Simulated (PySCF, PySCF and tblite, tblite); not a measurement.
# C6H12O: a path driven as ring inversion, and NMR exchange, part 3 of 3

PySCF and tblite. Atoms count from 0. Earlier steps stand in the parts before.

## (15) Single-point energy, saddle of leg 2: revPBE/pcSseg-1

Job settings and geometry (Å):

```
{"job": {"kind": "sp", "xc": "revPBE", "basis": "pcSseg-1", "pop": false}, "charge": 0, "multiplicity": 1}
C     -0.328557    -1.473453    -0.213308
C      1.116034    -0.957176    -0.403190
C      1.428897     0.358550     0.309626
C      0.677791     1.540420    -0.327623
O     -0.548000     1.194606    -0.922411
C     -1.542657     0.747164    -0.035638
C     -1.220053    -0.587978     0.657498
H     -0.805873    -1.570331    -1.189504
H     -0.297978    -2.467890     0.236703
H      1.308675    -0.814215    -1.467452
H      1.817326    -1.712066    -0.041677
H      2.500399     0.555501     0.236206
H      1.191334     0.277504     1.370465
H      0.528792     2.336077     0.419732
H      1.265256     1.948878    -1.154351
H     -2.426354     0.630626    -0.668803
H     -1.755861     1.519559     0.720486
H     -2.160185    -1.109716     0.847804
H     -0.748985    -0.416059     1.625438
```

The log of the run:

```text
coarse grid: 15048 points
cycle   1  E = -310.7364141946  dE =  5.647e-01  |g| = 7.296e-01  |ddm| = 3.804e+00
cycle   2  E = -310.4368003837  dE =  2.996e-01  |g| = 1.386e+00  |ddm| = 2.645e+00
cycle   3  E = -310.8541380150  dE = -4.173e-01  |g| = 1.831e-01  |ddm| = 2.098e+00
cycle   4  E = -310.8598875748  dE = -5.750e-03  |g| = 7.835e-02  |ddm| = 2.310e-01
cycle   5  E = -310.8611326820  dE = -1.245e-03  |g| = 1.935e-02  |ddm| = 8.167e-02
cycle   6  E = -310.8612100118  dE = -7.733e-05  |g| = 3.283e-03  |ddm| = 2.021e-02
cycle   7  E = -310.8612121828  dE = -2.171e-06  |g| = 1.195e-03  |ddm| = 3.619e-03
final grid: 142920 points
cycle   8  E = -310.9294273130  dE = -7.607e-05  |g| = 2.043e-02  |ddm| = 5.286e-02
cycle   9  E = -310.9292100089  dE =  2.173e-04  |g| = 3.893e-02  |ddm| = 4.579e-02
cycle  10  E = -310.9295123165  dE = -3.023e-04  |g| = 3.241e-03  |ddm| = 3.232e-02
cycle  11  E = -310.9295144979  dE = -2.181e-06  |g| = 7.645e-04  |ddm| = 4.178e-03
cycle  12  E = -310.9295146263  dE = -1.283e-07  |g| = 1.150e-04  |ddm| = 8.727e-04
cycle  13  E = -310.9295146289  dE = -2.654e-09  |g| = 3.450e-05  |ddm| = 1.432e-04
cycle  14  E = -310.9295146292  dE = -2.608e-10  |g| = 1.205e-05  |ddm| = 4.383e-05
converged SCF energy = -310.9295146292
```

Wall time 26 s (1 thread of Arm Neoverse V1, shared host); peak memory 0.48 GiB.

This run: HOMO -5.65 eV, LUMO 0.62 eV; dipole 1.15 D.

**Single-point energy, minimum 2: revPBE/pcSseg-1**

Job settings and geometry (Å):

```
{"job": {"kind": "sp", "xc": "revPBE", "basis": "pcSseg-1", "pop": false}, "charge": 0, "multiplicity": 1}
C     -0.288920    -1.509861    -0.003236
C      0.995114    -0.906598    -0.586835
C      1.518497     0.277856     0.225887
C      0.670822     1.551450    -0.028000
O     -0.423947     1.334863    -0.886045
C     -1.540649     0.704531    -0.298026
C     -1.216103    -0.469691     0.626185
H     -0.821819    -2.042239    -0.793403
H     -0.030713    -2.238487     0.769532
H      0.809345    -0.561895    -1.604728
H      1.762452    -1.681963    -0.631897
H      2.550581     0.476616    -0.066240
H      1.522943     0.024415     1.287151
H      0.331037     1.989676     0.920995
H      1.274412     2.300468    -0.547251
H     -2.145794     0.368722    -1.144687
H     -2.123614     1.446589     0.273691
H     -2.158810    -0.945529     0.905024
H     -0.763976    -0.088454     1.543352
```

The log of the run:

```text
coarse grid: 15048 points
cycle   1  E = -310.7370184331  dE =  5.675e-01  |g| = 7.309e-01  |ddm| = 3.781e+00
cycle   2  E = -310.4479028064  dE =  2.891e-01  |g| = 1.371e+00  |ddm| = 2.591e+00
cycle   3  E = -310.8551572468  dE = -4.073e-01  |g| = 1.785e-01  |ddm| = 2.040e+00
cycle   4  E = -310.8605711736  dE = -5.414e-03  |g| = 7.711e-02  |ddm| = 2.233e-01
cycle   5  E = -310.8617811512  dE = -1.210e-03  |g| = 1.905e-02  |ddm| = 8.107e-02
cycle   6  E = -310.8618562717  dE = -7.512e-05  |g| = 3.154e-03  |ddm| = 2.026e-02
cycle   7  E = -310.8618583033  dE = -2.032e-06  |g| = 1.162e-03  |ddm| = 3.617e-03
final grid: 142920 points
cycle   8  E = -310.9295417092  dE = -9.545e-05  |g| = 2.065e-02  |ddm| = 5.743e-02
cycle   9  E = -310.9293168035  dE =  2.249e-04  |g| = 3.964e-02  |ddm| = 4.636e-02
cycle  10  E = -310.9296281678  dE = -3.114e-04  |g| = 3.251e-03  |ddm| = 3.280e-02
cycle  11  E = -310.9296303697  dE = -2.202e-06  |g| = 8.253e-04  |ddm| = 4.227e-03
cycle  12  E = -310.9296305200  dE = -1.503e-07  |g| = 1.331e-04  |ddm| = 9.732e-04
cycle  13  E = -310.9296305236  dE = -3.640e-09  |g| = 3.728e-05  |ddm| = 1.707e-04
cycle  14  E = -310.9296305239  dE = -3.060e-10  |g| = 1.282e-05  |ddm| = 4.817e-05
converged SCF energy = -310.9296305239
```

Run time: 27 s. Hardware: 1 thread of Arm Neoverse V1, shared host; peak memory 0.48 GiB.

Key values: HOMO -5.53 eV, LUMO 0.62 eV; dipole 1.21 D.

## (16) Single-point energy, minimum 3: revPBE/pcSseg-1

Job settings and geometry (Å):

```
{"job": {"kind": "sp", "xc": "revPBE", "basis": "pcSseg-1", "pop": false}, "charge": 0, "multiplicity": 1}
C     -0.192823    -1.501937     0.285841
C      0.987047    -0.905525    -0.483146
C      1.466587     0.418084     0.115909
C      0.684053     1.638049    -0.393451
O     -0.679241     1.421640    -0.665650
C     -1.414367     0.748092     0.333745
C     -1.504656    -0.755395     0.056498
H     -0.330372    -2.541040    -0.022730
H      0.043243    -1.505481     1.353522
H      0.705818    -0.753513    -1.526492
H      1.812444    -1.620604    -0.457172
H      2.517254     0.580412    -0.131955
H      1.397418     0.358355     1.204457
H      0.795632     2.460781     0.332634
H      1.093124     1.970943    -1.351455
H     -2.422536     1.176223     0.298492
H     -0.994865     0.939505     1.328631
H     -1.813093    -0.876957    -0.983692
H     -2.280786    -1.183475     0.694352
```

The log of the run:

```text
coarse grid: 15048 points
cycle   1  E = -310.7399876179  dE =  5.654e-01  |g| = 7.356e-01  |ddm| = 3.761e+00
cycle   2  E = -310.4537975729  dE =  2.862e-01  |g| = 1.369e+00  |ddm| = 2.596e+00
cycle   3  E = -310.8599350598  dE = -4.061e-01  |g| = 1.778e-01  |ddm| = 2.028e+00
cycle   4  E = -310.8653948674  dE = -5.460e-03  |g| = 7.434e-02  |ddm| = 2.185e-01
cycle   5  E = -310.8665182460  dE = -1.123e-03  |g| = 1.889e-02  |ddm| = 7.782e-02
cycle   6  E = -310.8665931659  dE = -7.492e-05  |g| = 3.129e-03  |ddm| = 2.056e-02
cycle   7  E = -310.8665951040  dE = -1.938e-06  |g| = 1.217e-03  |ddm| = 3.484e-03
final grid: 142920 points
cycle   8  E = -310.9348929948  dE = -9.298e-05  |g| = 2.098e-02  |ddm| = 5.869e-02
cycle   9  E = -310.9346656544  dE =  2.273e-04  |g| = 4.008e-02  |ddm| = 4.705e-02
cycle  10  E = -310.9349815603  dE = -3.159e-04  |g| = 3.364e-03  |ddm| = 3.321e-02
cycle  11  E = -310.9349839230  dE = -2.363e-06  |g| = 8.537e-04  |ddm| = 4.325e-03
cycle  12  E = -310.9349840872  dE = -1.643e-07  |g| = 1.317e-04  |ddm| = 1.021e-03
cycle  13  E = -310.9349840908  dE = -3.515e-09  |g| = 3.679e-05  |ddm| = 1.618e-04
cycle  14  E = -310.9349840911  dE = -2.946e-10  |g| = 1.310e-05  |ddm| = 4.451e-05
converged SCF energy = -310.9349840911
```

It took 26 s on 1 thread of Arm Neoverse V1, shared host; peak memory 0.48 GiB.

In short: HOMO -5.46 eV, LUMO 0.71 eV; dipole 1.26 D.

## (17) The path in numbers

Job settings and geometry (Å):

```
{"job": {"smiles": "C1CCCOCC1", "charge": 0, "mult": 1, "motion": "ring", "what": "7-membered ring", "atoms": [0, 1, 2, 3, 4, 5, 6], "ring": [0, 1, 2, 3, 4, 5, 6], "study": "path", "level": {"kind": "nmr", "xc": "revPBE", "basis": "pcSseg-1"}, "fields": [100, 400, 500], "first": 1, "seed": 453, "kind": "path"}, "charge": 0, "multiplicity": 1}
C     -0.278337    -1.372571    -0.292286
C      1.149122    -1.021790     0.130152
C      1.603452     0.353436    -0.352961
C      0.654680     1.489068     0.041808
O     -0.541377     1.455334    -0.707281
C     -1.630816     0.796429    -0.108414
C     -1.330314    -0.585305     0.491455
H     -0.401946    -1.184227    -1.359995
H     -0.437049    -2.439159    -0.117696
H      1.834380    -1.771268    -0.273175
H      1.218921    -1.066681     1.220533
H      1.671796     0.350145    -1.442577
H      2.595424     0.568725     0.049800
H      0.447240     1.470721     1.118401
H      1.128394     2.447258    -0.199960
H     -2.357782     0.701206    -0.919738
H     -2.071334     1.435909     0.674721
H     -2.270381    -1.139722     0.514544
H     -0.993876    -0.478256     1.525204
```

The log of the run:

```text
stationary points (kcal/mol above the start)
  n  kind          group   xTB      DFT    lowest mode
  0  minimum      C1       0.00     0.00     122.6
  1  saddle       C1       7.82     8.50    -204.8
  2  intermediate C1       2.37     2.92      94.7
  3  saddle       Cs       3.43     3.23     -89.5
  4  intermediate C1       2.37     2.91      96.3
  5  saddle       C1       7.82     8.49    -204.7
  6  intermediate C1      -0.00    -0.01     122.9
  7  minimum      C1      -0.00     0.00     122.2

GFN2-xTB energies: T/K, barrier G, reaction G (kcal/mol), k forward, k back (1/s)
 150.00     8.04    -0.01       3.06       2.98
 200.00     8.10    -0.01   2.97e+03   2.91e+03
 250.00     8.18    -0.01   1.85e+05   1.81e+05
 298.15     8.28    -0.01   2.65e+06   2.61e+06
 350.00     8.41    -0.01   2.05e+07   2.03e+07
 400.00     8.55    -0.01   8.91e+07   8.81e+07
 500.00     8.87    -0.01   6.89e+08   6.83e+08

revPBE/pcSseg-1 + D3(BJ) energies: T/K, barrier G, reaction G (kcal/mol), k forward, k back (1/s)
 150.00     8.71    -0.01      0.322      0.314
 200.00     8.77    -0.01        549        539
 250.00     8.85    -0.01   4.78e+04    4.7e+04
 298.15     8.95    -0.01   8.55e+05   8.43e+05
 350.00     9.08    -0.01   7.83e+06   7.73e+06
 400.00     9.22    -0.01   3.84e+07   3.79e+07
 500.00     9.54    -0.01   3.52e+08   3.49e+08
```

Barriers by level (kcal/mol; entropies in cal/(mol K)). Zero-point and thermal terms come from xTB in every row. ΔG‡ leaves symmetry out; the rate counts one path and all 3 saddles; effective ΔG‡, where given, is the barrier that would give that rate by Eyring's equation alone:

| level | ΔE‡ | with zero-point | ΔH‡ | ΔS‡ | ΔG‡ (298 K) | ΔE of reaction | k at 298 K (1/s) | effective ΔG‡ |
| --- | --- | --- | --- | --- | --- | --- | --- | --- |
| GFN2-xTB | 7.82 | 8.00 | 7.63 | -2.2 | 8.28 | 0.00 | 2.6e+06 | 8.69 |
| revPBE/pcSseg-1 + D3(BJ) | 8.50 | 8.67 | 8.30 | -2.2 | 8.95 | 0.00 | 8.6e+05 | 9.36 |

Sites that the driver pairs across this motion, and where their lines would merge (no couplings; faster rotations or exchange between molecules can average them sooner):

| nucleus | sites: shielding (ppm) | proton frequency (MHz) | spread (Hz) | coalescence (K) | lines at 298 K |
| --- | --- | --- | --- | --- | --- |
| 1H | H9: 29.67; H10: 30.62 | 500 | 478 | 206 | 1 |
| 1H | H13: 28.41; H14: 27.62 | 500 | 395 | 204 | 1 |
| 1H | H17: 29.85; H18: 30.13 | 500 | 140 | 195 | 1 |
| 1H | H15: 27.82; H16: 27.64 | 500 | 92 | 192 | 1 |
| 1H | H7: 30.12; H8: 29.95 | 500 | 84 | 191 | 1 |
| 1H | H11: 30.15; H12: 30.07 | 500 | 39 | 185 | 1 |

## (18) Nudged elastic band

Job settings and geometry (Å):

```
{"job": {"images": 3, "climb": false, "steps": 60, "xc": "GFN2-xTB", "basis": "xTB", "kind": "neb"}, "charge": 0, "multiplicity": 1}
C     -0.278337    -1.372571    -0.292286
C      1.149122    -1.021790     0.130152
C      1.603452     0.353436    -0.352961
C      0.654680     1.489068     0.041808
O     -0.541377     1.455334    -0.707281
C     -1.630816     0.796429    -0.108414
C     -1.330314    -0.585305     0.491455
H     -0.401946    -1.184227    -1.359995
H     -0.437049    -2.439159    -0.117696
H      1.834380    -1.771268    -0.273175
H      1.218921    -1.066681     1.220533
H      1.671796     0.350145    -1.442577
H      2.595424     0.568725     0.049800
H      0.447240     1.470721     1.118401
H      1.128394     2.447258    -0.199960
H     -2.357782     0.701206    -0.919738
H     -2.071334     1.435909     0.674721
H     -2.270381    -1.139722     0.514544
H     -0.993876    -0.478256     1.525204
```

The log of the run:

```text
image   E - E0 / eV
  0       0.0000
  1       0.3106
  2       0.1027
```

This input is unsound on purpose: too few images.

The highest point is number 1, 7.2 kcal/mol above the first.

## (19) Outcome

What follows sums up all 3 parts.

```
                          quantity                              value
barrier (revPBE/pcSseg-1 + D3(BJ))   ΔE‡ 8.5, ΔG‡(298 K) 8.9 kcal/mol
                barrier (GFN2-xTB)                   ΔE‡ 7.8 kcal/mol
                     rate at 298 K                        8.6e+05 s⁻¹
                   end of the path  the start, renumbered or mirrored
              coalescence of 1H H9                   206 K at 500 MHz
```

In words: The barrier is 8.5 kcal/mol at the DFT level (xTB: 7.8); with thermal terms and the count of paths the DFT value gives a rate of 8.6e+05 s⁻¹ at 298 K. An error of 1.4 kcal/mol changes that rate tenfold. The 1H lines of H9 and its partners, 478 Hz apart at 500 MHz, merge at 206 K, so by this path alone the exchange at 298 K is fast for them; other paths were not followed. Low legs of the path were not refined.
